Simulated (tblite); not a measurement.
# B2H3O2F (SMILES OBB(O)F) at 3 levels

Aim: a comparison of 3 runs (GFN2-xTB, GFN1-xTB, IPEA1-xTB) of B2H3O2F. The job is set up through a Python script.

Program for the calculation: tblite 0.8.0.

## (1) The structure to begin with

B2H3O2F has 8 atoms, charge 0, and is taken as a singlet. SMILES: `OBB(O)F`. The B2–H7 distance was set to 1.773 Å, away from the relaxed value. At this shape the atoms don't form one bonded unit as the SMILES string has it.

Bond lengths: O1–B2 1.333 Å, B2–B3 1.712 Å, B3–O4 1.343 Å, B3–F5 1.351 Å, O1–H6 0.960 Å, O4–H8 0.954 Å. Angles: O1–B2–B3 122.1°, B2–B3–O4 130.0°, B2–B3–F5 118.2°, O4–B3–F5 111.8°, B2–O1–H6 116.9°, B3–O4–H8 117.9°. A long bond or contact: B2–H7 1.773 Å.

## (2) Energy and forces at GFN2-xTB (run 1)

script.py

```python
import json
import numpy as np
from tblite.interface import Calculator

symbols = ["O", "B", "B", "O", "F", "H", "H", "H"]
numbers = np.array([8, 5, 5, 8, 9, 1, 1, 1])
positions = np.array([
    [-0.677925, 1.852836, -0.448974],
    [-0.200785, 0.690736, -0.002954],
    [-0.070245, -0.686354, -1.011624],
    [0.360585, -1.926104, -0.727744],
    [-0.453375, -0.570424, -2.302104],
    [-0.941465, 1.889186, -1.371514],
    [0.258280, 0.739830, 1.708570],
    [0.653825, -2.104244, 0.162956],
]) / 0.529177210903

calculator = Calculator("GFN2-xTB", numbers, positions, charge=0, uhf=0)
calculator.set("accuracy", 0.1)
wfn = calculator.singlepoint()

print(f"Energy: {wfn.get('energy') * 2625.4996:.8f} kJ/mol")
eps = np.atleast_2d(wfn.get("orbital-energies")) * 27.211386
occ = np.atleast_2d(wfn.get("orbital-occupations"))
filled = occ.sum(axis=0) if eps.shape[0] == 1 else occ[0]
homo = np.nonzero(filled > 0.5)[0].max()
print("  MO   occupation   energy/eV")
for i in range(max(0, homo - 4), min(eps.shape[1], homo + 5)):
    print(f"{i + 1:4d} {filled[i]:10.4f} {eps[0, i]:12.4f}")
mu = wfn.get("dipole") * 2.541746
print(f"Dipole moment: {np.linalg.norm(mu):.4f} D, components " + " ".join(f"{c:.4f}" for c in mu))
q = wfn.get("charges")
g = wfn.get("gradient")
print("atom     charge      dE/dx        dE/dy        dE/dz   (Eh/bohr)")
for i, s in enumerate(symbols):
    print(f"{s:<2}{i + 1:<3} {q[i]:9.4f} {g[i, 0]:12.7f} {g[i, 1]:12.7f} {g[i, 2]:12.7f}")
print(f"gradient norm {np.linalg.norm(g):.6f} Eh/bohr")
out = {k: np.asarray(wfn.get(k)).tolist() for k in ("energy", "gradient", "charges", "dipole", "orbital-energies", "orbital-occupations")}
out.update(symbols=symbols, positions=(positions * 0.529177210903).tolist())
json.dump(out, open("results.json", "w"))
```

On the command line:

```console
$ python script.py
```

The program printed:

```text
------------------------------------------------------------
  cycle        total energy    energy error   density error
------------------------------------------------------------
      1     -16.63046552863  -1.6713926E+01   4.0273506E-01
      2     -16.86822422795  -2.3775870E-01   2.5076431E-01
      3     -16.86876320123  -5.3897328E-04   1.2018633E-01
      4     -16.89788816770  -2.9124966E-02   4.9898228E-02
      5     -16.91544003762  -1.7551870E-02   1.7822519E-02
      6     -16.91576116932  -3.2113170E-04   7.6105991E-03
      7     -16.91579699812  -3.5828806E-05   4.7549966E-03
      8     -16.91593046079  -1.3346266E-04   5.3263847E-04
      9     -16.91593111714  -6.5634856E-07   1.5447931E-04
     10     -16.91593106803   4.9108944E-08   9.7099004E-05
     11     -16.91593112361  -5.5577907E-08   1.3352245E-05
     12     -16.91593112280   8.1015372E-10   1.3553995E-05
     13     -16.91593112376  -9.6200026E-10   3.6569276E-06
     14     -16.91593112383  -6.7583272E-11   6.8995260E-07
------------------------------------------------------------

 total:                                   0.004 sec
Energy: -44412.77039923 kJ/mol
  MO   occupation   energy/eV
  10     2.0000     -13.9074
  11     2.0000     -13.4402
  12     2.0000     -13.2220
  13     2.0000     -11.8467
  14     2.0000     -10.4736
  15     0.0000      -7.3416
  16     0.0000      -4.5419
  17     0.0000      -3.8024
  18     0.0000       2.5548
Dipole moment: 0.1103 D, components -0.0408 0.0090 -0.1021
atom     charge      dE/dx        dE/dy        dE/dz   (Eh/bohr)
O 1     -0.3808   -0.0076549    0.0147215   -0.0107769
B 2      0.2663   -0.0067514   -0.0159187   -0.0421687
B 3      0.3976   -0.0029768    0.0060841   -0.0048425
O 4     -0.4221    0.0012471   -0.0035435    0.0012829
F 5     -0.3008   -0.0004369   -0.0026248   -0.0042592
H 6      0.3219    0.0002349   -0.0007698   -0.0003354
H 7     -0.1979    0.0164462    0.0022361    0.0618007
H 8      0.3158   -0.0001083   -0.0001849   -0.0007009
gradient norm 0.081701 Eh/bohr
```

Wall time 0.25 s (1 thread of Intel Xeon at 2.70GHz, shared host).

## (3) Energy and gradient at GFN1-xTB (run 2)

script.py

```python
import json
import numpy as np
from tblite.interface import Calculator

symbols = ["O", "B", "B", "O", "F", "H", "H", "H"]
numbers = np.array([8, 5, 5, 8, 9, 1, 1, 1])
positions = np.array([
    [-0.677925, 1.852836, -0.448974],
    [-0.200785, 0.690736, -0.002954],
    [-0.070245, -0.686354, -1.011624],
    [0.360585, -1.926104, -0.727744],
    [-0.453375, -0.570424, -2.302104],
    [-0.941465, 1.889186, -1.371514],
    [0.258280, 0.739830, 1.708570],
    [0.653825, -2.104244, 0.162956],
]) / 0.52917721  # angstrom to bohr

tb = Calculator("GFN1-xTB", numbers, positions, charge=0, uhf=0)
tb.set("accuracy", 0.1)
result = tb.singlepoint()

print(f"E(total): {result.get('energy') * 2625.4996:.8f} kJ/mol")
eps = np.atleast_2d(result.get("orbital-energies")) * 27.211386
occ = np.atleast_2d(result.get("orbital-occupations"))
filled = occ.sum(axis=0) if eps.shape[0] == 1 else occ[0]
homo = np.nonzero(filled > 0.5)[0].max()
print(f"HOMO {eps[0, homo]:.4f} eV")
if homo + 1 < eps.shape[1]:
    print(f"LUMO {eps[0, homo + 1]:.4f} eV, gap {eps[0, homo + 1] - eps[0, homo]:.4f} eV")
mu = result.get("dipole") * 2.541746
print(f"dipole: {np.linalg.norm(mu):.4f} D, components " + " ".join(f"{c:.4f}" for c in mu))
q = result.get("charges")
g = result.get("gradient")
print("atom     charge      dE/dx        dE/dy        dE/dz   (Eh/bohr)")
for i, s in enumerate(symbols):
    print(f"{s:<2}{i + 1:<3} {q[i]:9.4f} {g[i, 0]:12.7f} {g[i, 1]:12.7f} {g[i, 2]:12.7f}")
print(f"gradient norm {np.linalg.norm(g):.6f} Eh/bohr")
out = {k: np.asarray(result.get(k)).tolist() for k in ("energy", "gradient", "charges", "dipole", "orbital-energies", "orbital-occupations")}
out.update(symbols=symbols, positions=(positions * 0.529177210903).tolist())
json.dump(out, open("results.json", "w"))
```

On the command line:

```console
$ python script.py
```

The program printed:

```text
------------------------------------------------------------
  cycle        total energy    energy error   density error
------------------------------------------------------------
      1     -18.79768695098  -1.8906151E+01   6.6891893E-01
      2     -19.02093805375  -2.2325110E-01   3.3593464E-01
      3     -19.02752340193  -6.5853482E-03   1.3819604E-01
      4     -19.02863728899  -1.1138871E-03   2.3863426E-02
      5     -19.02901405146  -3.7676246E-04   5.4782706E-03
      6     -19.02902716996  -1.3118509E-05   1.0624766E-03
      7     -19.02902777078  -6.0081765E-07   1.1578418E-04
      8     -19.02902778811  -1.7325480E-08   3.3229726E-05
      9     -19.02902778959  -1.4848958E-09   1.9023678E-05
     10     -19.02902778998  -3.8506442E-10   9.7263126E-06
     11     -19.02902779010  -1.2331824E-10   7.5976123E-07
------------------------------------------------------------

 total:                                   0.005 sec
E(total): -49960.70485130 kJ/mol
HOMO -11.2612 eV
LUMO -7.7865 eV, gap 3.4746 eV
dipole: 0.3098 D, components 0.1152 -0.2286 0.1746
atom     charge      dE/dx        dE/dy        dE/dz   (Eh/bohr)
O 1     -0.5137   -0.0005469   -0.0025191   -0.0040637
B 2      0.3072   -0.0170796    0.0095307   -0.0517389
B 3      0.5074    0.0000749   -0.0077171   -0.0086222
O 4     -0.5367   -0.0022276    0.0046016   -0.0028837
F 5     -0.3199    0.0026128   -0.0071001    0.0023837
H 6      0.3664    0.0012554   -0.0014785    0.0026018
H 7     -0.1680    0.0174767    0.0028671    0.0662819
H 8      0.3573   -0.0015657    0.0018154   -0.0039589
gradient norm 0.089737 Eh/bohr
```

Run time: 0.23 s. Hardware: 1 thread of Intel Xeon at 2.70GHz, shared host.

## (4) Energy and forces at IPEA1-xTB (run 3)

run.py

```python
import json
import numpy as np
from tblite.interface import Calculator

symbols = ["O", "B", "B", "O", "F", "H", "H", "H"]
numbers = np.array([8, 5, 5, 8, 9, 1, 1, 1])
positions = np.array([  # bohr
    [-1.281093, 3.501353, -0.848438],
    [-0.379429, 1.305302, -0.005582],
    [-0.132744, -1.297021, -1.911692],
    [0.681407, -3.639809, -1.375237],
    [-0.856755, -1.077945, -4.350346],
    [-1.779111, 3.570044, -2.591786],
    [0.488078, 1.398076, 3.228729],
    [1.235550, -3.976445, 0.307942],
])

calc = Calculator("IPEA1-xTB", numbers, positions, charge=0, uhf=0)
calc.set("verbosity", 0)
calc.set("accuracy", 0.1)
calc.add("spin-polarization", 1.0)
res = calc.singlepoint()

print(f"E(total): {res.get('energy') * 27.211386:.8f} eV")
eps = np.atleast_2d(res.get("orbital-energies")) * 27.211386
occ = np.atleast_2d(res.get("orbital-occupations"))
filled = occ.sum(axis=0) if eps.shape[0] == 1 else occ[0]
homo = np.nonzero(filled > 0.5)[0].max()
print("  MO   occupation   energy/eV")
for i in range(max(0, homo - 4), min(eps.shape[1], homo + 5)):
    print(f"{i + 1:4d} {filled[i]:10.4f} {eps[0, i]:12.4f}")
mu = res.get("dipole") * 2.541746
print(f"dipole: {np.linalg.norm(mu):.4f} D, components " + " ".join(f"{c:.4f}" for c in mu))
q = res.get("charges")
g = res.get("gradient")
print("atom     charge      dE/dx        dE/dy        dE/dz   (Eh/bohr)")
for i, s in enumerate(symbols):
    print(f"{s:<2}{i + 1:<3} {q[i]:9.4f} {g[i, 0]:12.7f} {g[i, 1]:12.7f} {g[i, 2]:12.7f}")
print(f"gradient norm {np.linalg.norm(g):.6f} Eh/bohr")
out = {k: np.asarray(res.get(k)).tolist() for k in ("energy", "gradient", "charges", "dipole", "orbital-energies", "orbital-occupations")}
out.update(symbols=symbols, positions=(positions * 0.529177210903).tolist())
json.dump(out, open("results.json", "w"))
```

On the command line:

```console
$ python run.py
```

The program printed:

```text
E(total): -538.74748841 eV
  MO   occupation   energy/eV
  10     1.0000     -16.3635
  11     1.0000     -15.9947
  12     1.0000     -15.5353
  13     1.0000     -14.8942
  14     1.0000     -12.5357
  15     0.0000      -7.8546
  16     0.0000      -7.6734
  17     0.0000      -6.5413
  18     0.0000      -6.1462
dipole: 0.2627 D, components 0.0600 -0.0323 0.2537
atom     charge      dE/dx        dE/dy        dE/dz   (Eh/bohr)
O 1     -0.2392   -0.0146343    0.0233502   -0.0260830
B 2      0.0218   -0.0117289   -0.0340132   -0.0799129
B 3      0.1219   -0.0046370    0.0228605    0.0069110
O 4     -0.2517    0.0047932   -0.0093615    0.0085488
F 5     -0.1493   -0.0002853   -0.0024843   -0.0035661
H 6      0.2682    0.0041874   -0.0044545    0.0097955
H 7     -0.0309    0.0263586   -0.0020665    0.0928963
H 8      0.2592   -0.0040537    0.0061694   -0.0085897
gradient norm 0.139661 Eh/bohr
```

Run time: 0.27 s. Hardware: 1 thread of Intel Xeon at 2.70GHz, shared host.

## (5) Overview of the runs

```
run      level  spin polarization  energy (Eh)  dipole moment (D)  HOMO energy (eV)  LUMO energy (eV)  wall time
  1   GFN2-xTB                  –   -16.915931               0.11            -10.47             -7.34     0.25 s
  2   GFN1-xTB                  –   -19.029028               0.31            -11.26             -7.79     0.23 s
  3  IPEA1-xTB                  1   -19.798605               0.26            -12.54             -7.85     0.27 s
```

## (6) What came out

```
                       quantity         value
            run 3: total energy  -19.79861 Eh
           run 3: dipole moment        0.26 D
             run 3: HOMO energy     -12.54 eV
             run 3: LUMO energy      -7.85 eV
           run 3: HOMO–LUMO gap       4.68 eV
run 3: largest force on an atom    4.967 eV/Å
```

**Reading.** The dipole moment runs from 0.11 D (GFN2-xTB) to 0.31 D (GFN1-xTB). The HOMO–LUMO gap runs from 3.13 eV (GFN2-xTB) to 4.68 eV (IPEA1-xTB). All runs together took 0.75 s, the longest 0.27 s.
